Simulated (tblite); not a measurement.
**GFN1-xTB run of AlHSeCl2 (SMILES [Cl][Al]([Cl])[SeH])**

Wanted: a geometry optimisation of AlHSeCl2. Input form: a Python script.

The calculation is run with tblite 0.8.0.

13 further runs of the same task are left out: 13 set aside as unsound or not needed.

## Step 1: Starting point

The species is AlHSeCl2 (5 atoms), meant as a singlet with charge 0. SMILES: `[Cl][Al]([Cl])[SeH]`. The coordinates come from a PBE0-D4/def2-TZVP relaxation. The run starts from this shape.

Bond lengths: Cl1–Al2 2.080 Å, Al2–Cl3 2.078 Å, Al2–Se4 2.290 Å, Se4–H5 1.470 Å. Angles: Cl1–Al2–Cl3 119.7°, Cl1–Al2–Se4 121.6°, Cl3–Al2–Se4 118.7°, Al2–Se4–H5 90.4°.

## Step 2: A geometry optimisation at GFN1-xTB

Contents of geom.xyz:

```xyz
5

Cl    -1.129100    -1.388600     1.240100
Al     0.378800    -0.407400     0.195200
Cl     2.327200    -1.125400     0.281000
Se    -0.051800     1.460300    -1.058800
H     -1.475200     1.387400    -0.698900
```

Contents of xtb_job.py:

```python
import json
import numpy as np
from tblite.interface import Calculator
from tblite.interface import symbols_to_numbers
from scipy.optimize import minimize

symbols = list(map(str, np.loadtxt("geom.xyz", skiprows=2, usecols=0, dtype=str, ndmin=1)))
numbers = np.array(symbols_to_numbers(symbols))
positions = np.loadtxt("geom.xyz", skiprows=2, usecols=(1, 2, 3), ndmin=2) / 0.529177210903

xtb = Calculator("GFN1-xTB", numbers, positions, charge=0, uhf=0)
xtb.set("verbosity", 0)
xtb.set("accuracy", 0.01)
last, frames, energies, grads = [None], [], [], []

def fun(x):
    xtb.update(x.reshape(-1, 3))
    last[0] = xtb.singlepoint(last[0])
    return float(last[0].get('energy')), last[0].get('gradient').ravel()

def show(x):
    e, g = fun(x)
    frames.append(x.reshape(-1, 3).tolist())
    energies.append(e)
    grads.append(g.reshape(-1, 3).tolist())
    print(f"{len(energies) - 1:4d} {e:16.9f} {np.abs(g).max():12.3e} {np.linalg.norm(g):12.3e}")

print("step      energy/Eh       max grad     grad norm")
show(positions.ravel())
opt = minimize(fun, positions.ravel(), jac=True, method="BFGS", callback=show, options={"gtol": 3e-05, "maxiter": 500})
print("converged:", opt.success, "-", opt.message)
fun(opt.x)
sp = last[0]
final = opt.x.reshape(-1, 3)
print("final geometry (angstrom)")
for s, p in zip(symbols, final * 0.529177210903):
    print(f"{s:<2} {p[0]:12.6f} {p[1]:12.6f} {p[2]:12.6f}")
print(f"Energy: {sp.get('energy') * 2625.4996:.8f} kJ/mol")
eps = np.atleast_2d(sp.get("orbital-energies")) * 27.211386
occ = np.atleast_2d(sp.get("orbital-occupations"))
filled = occ.sum(axis=0) if eps.shape[0] == 1 else occ[0]
homo = np.nonzero(filled > 0.5)[0].max()
print("  MO   occupation   energy/eV")
for i in range(max(0, homo - 4), min(eps.shape[1], homo + 5)):
    print(f"{i + 1:4d} {filled[i]:10.4f} {eps[0, i]:12.4f}")
mu = sp.get("dipole") * 2.541746
print(f"dipole: {np.linalg.norm(mu):.4f} D, components " + " ".join(f"{c:.4f}" for c in mu))
q = sp.get("charges")
print("Charges:", " ".join(f"{s}{i + 1}={c:+.4f}" for i, (s, c) in enumerate(zip(symbols, q))))
out = {k: np.asarray(sp.get(k)).tolist() for k in ("energy", "gradient", "charges", "dipole", "orbital-energies", "orbital-occupations")}
out.update(symbols=symbols, positions=(positions * 0.529177210903).tolist(), final=final.tolist(), frames=frames, step_energies=energies, grads=grads, success=bool(opt.success))
json.dump(out, open("results.json", "w"))
```

On the command line:

```console
$ python xtb_job.py
```

Output:

```text
step      energy/Eh       max grad     grad norm
   0    -13.885354377    1.465e-02    2.716e-02
   1    -13.885985745    1.034e-02    1.936e-02
   2    -13.886609277    3.704e-03    6.056e-03
   3    -13.886639782    3.100e-03    4.817e-03
   4    -13.886688746    2.153e-03    3.020e-03
   5    -13.886722394    1.050e-03    2.498e-03
   6    -13.886729025    1.119e-03    2.482e-03
   7    -13.886741382    1.151e-03    2.373e-03
   8    -13.886763120    1.120e-03    2.246e-03
   9    -13.886794115    1.166e-03    2.324e-03
  10    -13.886806571    1.303e-03    2.090e-03
  11    -13.886811227    9.106e-04    1.398e-03
  12    -13.886814136    3.982e-04    6.440e-04
  13    -13.886814784    3.941e-04    6.213e-04
  14    -13.886815700    3.742e-04    7.432e-04
  15    -13.886817210    5.247e-04    9.288e-04
  16    -13.886819651    6.126e-04    1.072e-03
  17    -13.886822961    5.999e-04    9.886e-04
  18    -13.886824520    3.847e-04    6.179e-04
  19    -13.886825137    2.266e-04    3.674e-04
  20    -13.886825341    1.974e-04    3.592e-04
  21    -13.886825668    2.604e-04    4.141e-04
  22    -13.886826206    2.871e-04    5.107e-04
  23    -13.886827057    2.696e-04    6.041e-04
  24    -13.886828088    3.830e-04    5.873e-04
  25    -13.886828599    2.907e-04    3.912e-04
  26    -13.886828808    1.120e-04    1.579e-04
  27    -13.886828839    3.361e-05    6.287e-05
  28    -13.886828845    1.352e-05    2.302e-05
converged: True - Optimization terminated successfully.
final geometry (angstrom)
Cl    -1.083332    -1.421292     1.252783
Al     0.364691    -0.376365     0.175396
Cl     2.297646    -1.137236     0.297406
Se    -0.061076     1.439819    -1.044540
H     -1.468029     1.421374    -0.722446
Energy: -36459.86357806 kJ/mol
  MO   occupation   energy/eV
   8     2.0000     -13.3510
   9     2.0000     -13.1009
  10     2.0000     -12.7475
  11     2.0000     -12.2194
  12     2.0000     -11.8416
  13     0.0000      -7.1028
  14     0.0000      -5.0308
  15     0.0000      -3.1935
  16     0.0000      -2.9763
dipole: 3.0659 D, components -1.2394 2.3945 -1.4595
Charges: Cl1=-0.1887 Al2=+0.2885 Cl3=-0.1820 Se4=-0.0063 H5=+0.0886
```

Run time: 2.1 s. Hardware: 1 thread of Intel Xeon at 2.50GHz (Skylake/Cascade Lake), shared host; peak memory 0.082 GiB.

Steps, from the record of the run:

```tsv
step	energy from the first frame kept (eV)	largest force (eV/Å)
0	0.0000	0.9325
2	-0.0341	0.1947
4	-0.0363	0.1126
6	-0.0374	0.0726
8	-0.0383	0.0708
10	-0.0395	0.0696
12	-0.0397	0.0266
14	-0.0398	0.0262
16	-0.0399	0.0346
18	-0.0400	0.0201
20	-0.0400	0.0104
22	-0.0401	0.0162
24	-0.0401	0.0211
26	-0.0401	0.0059
28	-0.0401	0.0008
```

After the run. Bond lengths: Cl1–Al2 2.086 Å, Al2–Cl3 2.081 Å, Al2–Se4 2.229 Å, Se4–H5 1.443 Å. Angles: Cl1–Al2–Cl3 115.6°, Cl1–Al2–Se4 123.9°, Cl3–Al2–Se4 120.5°, Al2–Se4–H5 93.1°.

## Step 3: Summary of results

Level: GFN1-xTB.

```
               quantity         value
total energy at the end  -13.88683 Eh
          dipole moment        3.07 D
            HOMO energy     -11.84 eV
            LUMO energy      -7.10 eV
          HOMO–LUMO gap       4.74 eV
```

In words: At the final geometry: Bond lengths: Cl1–Al2 2.086 Å, Al2–Cl3 2.081 Å, Al2–Se4 2.229 Å, Se4–H5 1.443 Å. Angles: Cl1–Al2–Cl3 115.6°, Cl1–Al2–Se4 123.9°, Cl3–Al2–Se4 120.5°, Al2–Se4–H5 93.1°. The optimisation took 28 steps and changed the energy by -0.040 eV. Mulliken charges run from -0.19 on Cl1 to +0.29 on Al2.
